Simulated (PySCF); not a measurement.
# CaF⁺: the SCF solver's settings

Aim: find out which solver settings change the answer for CaF⁺.

Computed with PySCF 2.14.0. Level: method and basis as typed in the scripts.

1 further run of the same task is left out (it didn't finish).

## (1) Starting geometry

CaF⁺: 2 atoms, charge 1, spin multiplicity 1.

Bond lengths: Ca1–F2 1.930 Å.

## (2) Base script

Contents of input.py:

```python
from pyscf import gto, scf
from pyscf.hessian import thermo

mol = gto.M(
    atom='Ca 0 0 0; F 0 0 1.93',
    basis='6-31+g*',
    charge=1,
    spin=0,
    verbose=4,
)
mf = scf.RHF(mol)
mf.kernel()
hess = mf.Hessian().kernel()
print('wavenumber (cm^-1) =', thermo.harmonic_analysis(mol, hess)['freq_wavenumber'].round(1))
mf.dip_moment()
print('orbital energies (hartree):', mf.mo_energy[..., max(0, mol.nelec[1]-3):mol.nelec[0]+3].round(4))
```

On the command line:

```
OMP_NUM_THREADS=1 python input.py
```

The log of this run is left out.

Base result: E(SCF) = -775.997853 Eh, 8 cycles, wavenumbers 766 cm⁻¹.

The bond length is a typed value, not an optimised one, so the wavenumber is not that of the minimum. The dipole of an ion depends on the origin.

## (3) Second-order solver on

Edit 1 changes second-order solver: off → on.

input.py, as its differences from that of step 2:

```diff
@@ -11,2 +11,3 @@
 mf = scf.RHF(mol)
+mf = mf.newton()
 mf.kernel()
```

On the command line:

```
OMP_NUM_THREADS=1 python input.py
```

Standard output:

```text
PySCF version 2.14.0

[INPUT] verbose = 4
[INPUT] num. atoms = 2
[INPUT] num. electrons = 28
[INPUT] charge = 1
[INPUT] spin (= nelec alpha-beta = 2S) = 0
[INPUT] symmetry False subgroup None
[INPUT] Mole.unit = angstrom
[INPUT] Symbol           X                Y                Z      unit          X                Y                Z       unit  Magmom
[INPUT]  1 Ca     0.000000000000   0.000000000000   0.000000000000 AA    0.000000000000   0.000000000000   0.000000000000 Bohr   0.0
[INPUT]  2 F      0.000000000000   0.000000000000   1.930000000000 AA    0.000000000000   0.000000000000   3.647171420411 Bohr   0.0

nuclear repulsion = 49.3533150080829
number of shells = 20
number of NR pGTOs = 110
number of NR cGTOs = 44
basis = 6-31+g*
ecp = {}

******** <class 'pyscf.soscf.newton_ah.SecondOrderRHF'> ********
method = SecondOrderRHF
initial guess = minao
damping factor = 0
level_shift factor = 0
DIIS = <class 'pyscf.scf.diis.CDIIS'>
diis_start_cycle = 1
diis_space = 8
diis_damp = 0
SCF conv_tol = 1e-09
SCF conv_tol_grad = None
SCF max_cycles = 50
direct_scf = True
direct_scf_tol = 1e-13
******** <class 'pyscf.scf.hf.RHF'> Newton solver flags ********
SCF tol = 1e-09
conv_tol_grad = None
max. SCF cycles = 50
direct_scf = True
direct_scf_tol = 1e-13
max_cycle_inner = 12
max_stepsize = 0.05
ah_start_tol = 1e+09
ah_level_shift = 0
ah_conv_tol = 1e-12
ah_lindep = 1e-14
ah_start_cycle = 1
ah_max_cycle = 40
ah_grad_trust_region = 2.5
kf_interval = 4
kf_trust_region = 5
canonicalization = True
Set conv_tol_grad to 3.16228e-05
Initial guess from minao.
Initial guess E= -775.928564527074  |g|= 0.61188
macro= 0  E= -775.996929033515  delta_E= -0.0683645  |g|= 0.61188  2 KF 5 JK
macro= 1  E= -775.997853119446  delta_E= -0.000924086  |g|= 0.00654004  3 KF 9 JK
macro= 2  E= -775.997853134859  delta_E= -1.54129e-08  |g|= 0.000214057  1 KF 4 JK
macro= 3  E= -775.997853134859  delta_E= -5.68434e-13  |g|= 1.19202e-05  1 KF 2 JK
Canonicalize SCF orbitals
macro X = 4  E=-775.997853134859  |g|= 1.19202e-05  total 8 KF 25 JK
converged SCF energy = -775.997853134859
wavenumber (cm^-1) = [765.7]

WARN: System has nonzero charge 1; the dipole moment is origin-dependent.
Location of origin: [0. 0. 0.]

Dipole moment(X, Y, Z, Debye): -0.00000, -0.00000, -7.63732
orbital energies (hartree): [-0.7007 -0.6854 -0.6854 -0.2104 -0.1237 -0.1237]
```

Wall time 8.2 s (1 thread of Intel Xeon 6975P-C, shared host).

This run: E(SCF) = -775.997853 Eh (no change), 4 macro-iterations, wavenumbers 766 cm⁻¹.

## (4) Initial guess 1e

Edit 2 changes initial guess: minao → 1e.

input.py, as its differences from that of step 2:

```diff
@@ -11,2 +11,3 @@
 mf = scf.RHF(mol)
+mf.init_guess = '1e'
 mf.kernel()
```

On the command line:

```
OMP_NUM_THREADS=1 python input.py
```

Standard output (excerpt; [...] marks lines left out):

```text
[lines on the frontier levels of each cycle are left out]
[... 20 set-up lines left out, the same as in an earlier log ...]
******** <class 'pyscf.scf.hf.RHF'> ********
method = RHF
initial guess = 1e
[... 11 set-up lines left out, the same as in an earlier log ...]
Set gradient conv threshold to 3.16228e-05
Initial guess from hcore.
init E= -769.027898241142
cycle= 1 E= -763.089119900044  delta_E= 5.94  |g|= 3.83  |ddm|= 6.45
cycle= 2 E= -771.320548141387  delta_E= -8.23  |g|= 4.74  |ddm|= 4.91
cycle= 3 E= -774.678918692251  delta_E= -3.36  |g|=  2.7  |ddm|= 2.26
cycle= 4 E= -775.703010022635  delta_E= -1.02  |g|= 1.25  |ddm|= 0.984
cycle= 5 E= -775.995144121582  delta_E= -0.292  |g|= 0.0677  |ddm|= 0.783
cycle= 6 E= -775.997714769472  delta_E= -0.00257  |g|= 0.0287  |ddm|= 0.126
cycle= 7 E= -775.997846062118  delta_E= -0.000131  |g|= 0.00543  |ddm|= 0.0181
cycle= 8 E= -775.997853011949  delta_E= -6.95e-06  |g|= 0.000447  |ddm|= 0.00553
cycle= 9 E= -775.997853126804  delta_E= -1.15e-07  |g|= 0.000185  |ddm|= 0.000815
cycle= 10 E= -775.997853134854  delta_E= -8.05e-09  |g|= 9.08e-06  |ddm|= 0.00016
cycle= 11 E= -775.997853134905  delta_E= -5.1e-11  |g|= 1.86e-06  |ddm|= 1.82e-05
Extra cycle  E= -775.997853134908  delta_E= -3.18e-12  |g|= 8.53e-07  |ddm|= 2.97e-06
converged SCF energy = -775.997853134908
wavenumber (cm^-1) = [765.7]

WARN: System has nonzero charge 1; the dipole moment is origin-dependent.
Location of origin: [0. 0. 0.]

Dipole moment(X, Y, Z, Debye):  0.00000,  0.00000, -7.63729
orbital energies (hartree): [-0.7007 -0.6854 -0.6854 -0.2104 -0.1237 -0.1237]
```

Wall time 8.1 s (1 thread of Intel Xeon 6975P-C, shared host).

Outcome: E(SCF) = -775.997853 Eh (no change), 11 cycles, wavenumbers 766 cm⁻¹.

## (5) DIIS space 20

Edit 3 changes DIIS space: default → 20.

input.py, as its differences from that of step 2:

```diff
@@ -11,2 +11,3 @@
 mf = scf.RHF(mol)
+mf.diis_space = 20
 mf.kernel()
```

On the command line:

```
OMP_NUM_THREADS=1 python input.py
```

Standard output (excerpt; [...] marks lines left out):

```text
[lines on the frontier levels of each cycle are left out]
[... 27 set-up lines left out, the same as in an earlier log ...]
diis_space = 20
[... 8 set-up lines left out, the same as in an earlier log ...]
init E= -775.951174847646
cycle= 1 E= -775.928564527074  delta_E= 0.0226  |g|= 0.612  |ddm|= 1.56
cycle= 2 E= -775.967107866206  delta_E= -0.0385  |g|= 0.448  |ddm|= 0.612
cycle= 3 E= -775.997665232578  delta_E= -0.0306  |g|= 0.0177  |ddm|= 0.219
cycle= 4 E= -775.997839728626  delta_E= -0.000174  |g|= 0.00392  |ddm|= 0.0304
cycle= 5 E= -775.99785207593  delta_E= -1.23e-05  |g|= 0.0011  |ddm|= 0.0103
cycle= 6 E= -775.99785309884  delta_E= -1.02e-06  |g|= 0.000231  |ddm|= 0.00305
cycle= 7 E= -775.997853134266  delta_E= -3.54e-08  |g|= 3.39e-05  |ddm|= 0.000488
cycle= 8 E= -775.997853134895  delta_E= -6.29e-10  |g|= 4.07e-06  |ddm|= 9.91e-05
Extra cycle  E= -775.997853134907  delta_E= -1.17e-11  |g|= 1.79e-06  |ddm|= 8.14e-06
converged SCF energy = -775.997853134907
wavenumber (cm^-1) = [765.7]

WARN: System has nonzero charge 1; the dipole moment is origin-dependent.
Location of origin: [0. 0. 0.]

Dipole moment(X, Y, Z, Debye): -0.00000,  0.00000, -7.63729
orbital energies (hartree): [-0.7007 -0.6854 -0.6854 -0.2104 -0.1237 -0.1237]
```

It took 8.2 s on 1 thread of Intel Xeon 6975P-C, shared host.

Result: E(SCF) = -775.997853 Eh (no change), 8 cycles, wavenumbers 766 cm⁻¹.

## (6) All runs together

| run | E(SCF) (hartree) | from base (eV) | cycles | gap (eV) | after the SCF |
| --- | --- | --- | --- | --- | --- |
| base | -775.997853 | 0 | 8 | 12.93 | highest mode 766 cm⁻¹ |
| second-order solver on | -775.997853 | 0.0000 | 4 macro | 12.93 | highest mode 766 cm⁻¹ |
| initial guess 1e | -775.997853 | 0.0000 | 11 | 12.93 | highest mode 766 cm⁻¹ |
| DIIS space 20 | -775.997853 | 0.0000 | 8 | 12.93 | highest mode 766 cm⁻¹ |

Wall time on 1 thread of Intel Xeon 6975P-C, shared host, start-up included: base 8.3 s; second-order solver on 8.2 s; initial guess 1e 8.1 s; DIIS space 20 8.2 s.

Distance from each run's final energy (log10 hartree) by cycle:

| run | cycle 1 | cycle 2 | cycle 3 | cycle 5 | cycle 8 | cycle 12 |
| --- | --- | --- | --- | --- | --- | --- |
| base | -1.2 | -1.5 | -3.7 | -6.0 | -10.9 | done |
| second-order solver on | -3.0 | -7.8 | < -11 | done | done | done |
| initial guess 1e | 1.1 | 0.7 | 0.1 | -2.6 | -6.9 | done |
| DIIS space 20 | -1.2 | -1.5 | -3.7 | -6.0 | -10.9 | done |

**Reading.** With second-order solver on or initial guess 1e or DIIS space 20 the SCF ends at the base energy. The base needs 8 cycles and the run with initial guess 1e needs 11. The cycles with DIIS space 20 repeat those of the base digit for digit, so the setting never acted.
